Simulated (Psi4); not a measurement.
**CH3F3Si (methyltrifluorosilane): wB97M-V/6-31G(d) (spherical functions)**

Aim: the energy change on altering one bond length of CH3F3Si (methyltrifluorosilane) at wB97M-V/6-31G* (spherical functions), from 2 runs. 

Program for the calculation: Psi4 1.11.

1 further run of the same task is left out (set aside as unsound or not needed).

### Step 1. The structure to begin with

The species is CH3F3Si (8 atoms), meant as a singlet with charge 0. SMILES: `C[Si](F)(F)F`. The coordinates come from a PBE0-D4/def2-TZVP relaxation.

Bond lengths: C1–Si2 1.828 Å, Si2–F3 1.579 Å, Si2–F4 1.579 Å, Si2–F5 1.579 Å, C1–H6 1.092 Å, C1–H7 1.092 Å, C1–H8 1.092 Å. Some angles: C1–Si2–F3 111.8°, C1–Si2–F4 111.8°, C1–Si2–F5 111.8°, F3–Si2–F4 107.1°, F3–Si2–F5 107.1°, F4–Si2–F5 107.1°, Si2–C1–H6 110.5°, Si2–C1–H7 110.5°, Si2–C1–H8 110.5°, H6–C1–H7 108.4°.

### Step 2. A single-point energy at wB97M-V/6-31G(d) (spherical functions)

The input, job.json:

```json
{
  "schema_name": "qcschema_input",
  "schema_version": 1,
  "molecule": {
    "schema_name": "qcschema_molecule",
    "schema_version": 2,
    "symbols": ["C", "Si", "F", "F", "F", "H", "H", "H"],
    "geometry": [-1.52179645, -0.34525296, 0.99021649, 1.32809952, 0.26739625, -0.862471, 3.72918553, -1.03405814, 0.33863892, 1.07601006, -0.76155963, -3.65170676, 1.91618229, 3.18607825, -1.05408923, -1.89388352, -2.37198423, 1.09509629, -1.30447794, 0.37775625, 2.9103672, -3.15546468, 0.57390982, 0.1283124],
    "molecular_charge": 0,
    "molecular_multiplicity": 1,
    "fix_symmetry": "c1"
  },
  "driver": "energy",
  "model": {
    "method": "wb97m-v",
    "basis": "6-31G*"
  },
  "keywords": {
    "reference": "rks",
    "puream": true,
    "e_convergence": 1e-09,
    "d_convergence": 1e-08,
    "scf_type": "pk",
    "dft_radial_points": 99,
    "dft_spherical_points": 590
  }
}
```

Started as:

```bash
psi4 --qcschema job.json -n 1 --memory 1600MB
```

stdout:

```text
Psi4 1.11 release

   => Loading Basis Set <=

    Name: 6-31G*
    Role: ORBITAL
    Keyword: BASIS

         ---------------------------------------------------------
                                   SCF
                              RKS Reference
                        1 Threads,   1525 MiB Core
         ---------------------------------------------------------

  ==> Geometry <==

    Molecular point group: c1
    Full point group: C1

    Geometry (in Bohr), charge = 0, multiplicity = 1:

       Center              X                  Y                   Z               Mass
    ------------   -----------------  -----------------  -----------------  -----------------
         C           -2.923722849281    -0.628495254240     1.900752230290    12.000000000000
         SI          -0.073826879281    -0.015846044240     0.048064740290    27.976926534650
         F            2.327259130719    -1.317300434240     1.249174660290    18.998403162730
         F           -0.325916339281    -1.044801924240    -2.741171019710    18.998403162730
         F            0.514255890719     2.902835955760    -0.143553489710    18.998403162730
         H           -3.295809919281    -2.655226524240     2.005632030290     1.007825032230
         H           -2.706404339281     0.094513955760     3.820902940290     1.007825032230
         H           -4.557391079281     0.290667525760     1.038848140290     1.007825032230

  Running in c1 symmetry.

  Rotational constants: A =      0.13409  B =      0.12304  C =      0.12304 [cm^-1]
  Rotational constants: A =   4019.89827  B =   3688.72999  C =   3688.63560 [MHz]
  Nuclear repulsion =  263.834403678802005

  Charge       = 0
  Multiplicity = 1
  Electrons    = 50
  Nalpha       = 25
  Nbeta        = 25

  ==> Algorithm <==

  SCF Algorithm Type is PK.
  DIIS enabled.
  MOM disabled.
  Fractional occupation disabled.
  Guess Type is SAD.
  Energy threshold   = 1.00e-09
  Density threshold  = 1.00e-08
  Integral threshold = 1.00e-12

  ==> Primary Basis <==

  Basis Set: 6-31G*
    Blend: 6-31G*
    Number of shells: 38
    Number of basis functions: 80
    Number of Cartesian functions: 85
    Spherical Harmonics?: true
    Max angular momentum: 2

  ==> DFT Potential <==

   => LibXC <=

    Version 7.1.2

   => Composite Functional: WB97M-V <=

    wB97M-V Hyb-GGA Exchange-Correlation Functional

    Deriv               =              1
    GGA                 =           TRUE
    Meta                =           TRUE

    Exchange Hybrid     =           TRUE
    MP2 Hybrid          =          FALSE

   => Exchange-Correlation Functionals <=

    1.0000   wB97M-V exchange-correlation functional

   => Exact (HF) Exchange <=

    0.8500            HF,LR [omega = 0.3000]
    0.1500               HF

   => LibXC Density Thresholds  <==

    XC_HYB_MGGA_XC_WB97M_V:  1.00E-13

   => VV10 Non-Local Parameters <=

    VV10 B              =     6.0000E+00
    VV10 C              =     1.0000E-02

   => Molecular Quadrature <=

    Radial Scheme          =       TREUTLER
    Pruning Scheme         =           NONE
    Nuclear Scheme         =       TREUTLER

    Blocking Scheme        =         OCTREE
    BS radius alpha        =              1
    Pruning alpha          =              1
    Radial Points          =             99
    Spherical Points       =            590
    Total Points           =         444842
    Total Blocks           =           3195
    Max Points             =            256
    Max Functions          =             78
    Weights Tolerance      =       1.00E-15

  ==> Integral Setup <==

  Using in-core PK algorithm.
   Calculation information:
      Number of atoms:                   8
      Number of AO shells:              38
      Number of primitives:             99
      Number of atomic orbitals:        85
      Number of basis functions:        80

      Integral cutoff                 1.00e-12
      Number of threads:                 1

  Performing in-core PK
  Using 15751260 doubles for integral storage.
  We computed 247872 shell quartets total.
  Whereas there are 274911 unique shell quartets.

  Computing range-separated integrals for PK
  We computed 247872 wK shell quartets total.
  Whereas there are 274911 wK unique shell quartets.

  ==> DiskJK: Disk-Based J/K Matrices <==

    J tasked:                  Yes
    K tasked:                  Yes
    wK tasked:                 Yes
    Omega:               3.000E-01
    Memory [MiB]:              312
    Schwarz Cutoff:          1E-12

  Cached 33.3% of DFT collocation blocks in 0.665 [GiB].

  Minimum eigenvalue in the overlap matrix is 2.0616868284E-02.
  Reciprocal condition number of the overlap matrix is 4.3586956049E-03.
    Using symmetric orthogonalization.

  ==> Pre-Iterations <==

  SCF Guess: Superposition of Atomic Densities via on-the-fly atomic UHF (no occupation information).

   -------------------------
    Irrep   Nso     Nmo
   -------------------------
     A         80      80
   -------------------------
    Total      80      80
   -------------------------

  ==> Iterations <==

                        Total Energy        Delta E     RMS |[F,P]|

   @RKS iter SAD:  -628.14648411886594   -6.28146e+02   0.00000e+00
   @RKS iter   1:  -628.84664859102827   -7.00164e-01   7.94133e-03 DIIS/ADIIS
   @RKS iter   2:  -628.90311096338530   -5.64624e-02   7.03009e-03 DIIS/ADIIS
   @RKS iter   3:  -629.00648708756444   -1.03376e-01   6.19820e-04 DIIS/ADIIS
   @RKS iter   4:  -629.00745950554494   -9.72418e-04   2.09071e-04 DIIS/ADIIS
   @RKS iter   5:  -629.00760924695169   -1.49741e-04   2.46117e-05 DIIS
   @RKS iter   6:  -629.00761219543858   -2.94849e-06   4.99885e-06 DIIS
   @RKS iter   7:  -629.00761234312540   -1.47687e-07   9.20511e-07 DIIS
   @RKS iter   8:  -629.00761234872732   -5.60192e-09   1.42166e-07 DIIS
   @RKS iter   9:  -629.00761234889922   -1.71894e-10   2.59425e-08 DIIS
   @RKS iter  10:  -629.00761234890410   -4.88853e-12   1.57285e-08 DIIS
   @RKS iter  11:  -629.00761234890399    1.13687e-13   3.13125e-09 DIIS
  Energy and wave function converged.

  ==> Post-Iterations <==

   Electrons on quadrature grid:
      Ntotal   =   49.9999979253 ; deviation = -2.075e-06

    Orbital Energies [Eh]
    ---------------------

    Doubly Occupied:

       1A    -66.503727     2A    -24.918225     3A    -24.918202
       4A    -24.918186     5A    -10.355517     6A     -5.530071
       7A     -3.845427     8A     -3.845426     9A     -3.841834
      10A     -1.349313    11A     -1.320887    12A     -1.320861
      13A     -0.847655    14A     -0.687261    15A     -0.616382
      16A     -0.616372    17A     -0.591849    18A     -0.560383
      19A     -0.560378    20A     -0.545220    21A     -0.545208
      22A     -0.516554    23A     -0.515645    24A     -0.515625
      25A     -0.458613

    Virtual:

      26A      0.129514    27A      0.163312    28A      0.163319
      29A      0.185451    30A      0.220556    31A      0.220565
      32A      0.292168    33A      0.360287    34A      0.408807
      35A      0.408827    36A      0.414329    37A      0.626554
      38A      0.626794    39A      0.626797    40A      0.809654
      41A      0.809685    42A      0.945603    43A      0.945639
      44A      0.983123    45A      1.057103    46A      1.057142
      47A      1.071516    48A      1.237965    49A      1.334826
      50A      1.334833    51A      1.372650    52A      1.372662
      53A      1.386824    54A      1.402229    55A      1.513150
      56A      1.513165    57A      1.571201    58A      1.746138
      59A      1.746149    60A      1.861355    61A      1.861361
      62A      1.890504    63A      1.924979    64A      1.924984
      65A      1.934705    66A      1.938842    67A      1.938851
      68A      1.950760    69A      2.010018    70A      2.081343
      71A      2.081350    72A      2.247715    73A      2.247752
      74A      2.249615    75A      2.314281    76A      2.421955
      77A      2.421970    78A      2.960263    79A      3.141815
      80A      3.141888

    Final Occupation by Irrep:
              A
    DOCC [    25 ]
    NA   [    25 ]
    NB   [    25 ]

  @RKS Final Energy:  -629.00761234890399

   => Energetics <=

    Nuclear Repulsion Energy =            263.8344036788020048
    One-Electron Energy =               -1397.7959759281193328
    Two-Electron Energy =                 548.5505493091901599
    DFT Exchange-Correlation Energy =     -43.8024420601493532
    Empirical Dispersion Energy =           0.0000000000000000
    VV10 Nonlocal Energy =                  0.2058526513723967
    Total Energy =                       -629.0076123489039901

Computation Completed

Properties will be evaluated at   0.000000,   0.000000,   0.000000 [a0]

Properties computed using the SCF density matrix

 Multipole Moments:

 ------------------------------------------------------------------------------------
     Multipole            Electronic (a.u.)      Nuclear  (a.u.)        Total (a.u.)
 ------------------------------------------------------------------------------------

 L = 1.  Multiply by 2.5417464519 to convert [e a0] to [Debye]
 Dipole X            :          5.7516285           -6.4951306           -0.7435021
 Dipole Y            :          1.2365548           -1.3962588           -0.1597040
 Dipole Z            :         -3.7393013            4.2228542            0.4835529
 Magnitude           :                                                    0.9011793

 ------------------------------------------------------------------------------------

	total time  =        127 seconds =       2.12 minutes

    Psi4 run time: 0:02:06.82
```

The result, in JSON:

```text
{
 "driver": "energy",
 "model": {
  "method": "wb97m-v",
  "basis": "6-31G*"
 },
 "success": true,
 "return_result": -629.007612348904,
 "properties": {
  "calcinfo_nbasis": 80,
  "calcinfo_nmo": 80,
  "calcinfo_nalpha": 25,
  "calcinfo_nbeta": 25,
  "calcinfo_natom": 8,
  "nuclear_repulsion_energy": 263.834403678802,
  "return_energy": -629.007612348904,
  "scf_one_electron_energy": -1397.7959759281193,
  "scf_two_electron_energy": 548.5505493091902,
  "scf_vv10_energy": 0.20585265137239667,
  "scf_xc_energy": -43.80244206014935,
  "scf_dipole_moment": [-0.7435020657063314, -0.15970403206550432, 0.4835528792889967],
  "scf_total_energy": -629.007612348904,
  "scf_iterations": 11
 }
}
```

It took 2.1 min on 1 thread of Intel Xeon at 2.70GHz, shared host; peak memory 1.1 GiB.

[end of part 1 of 2]
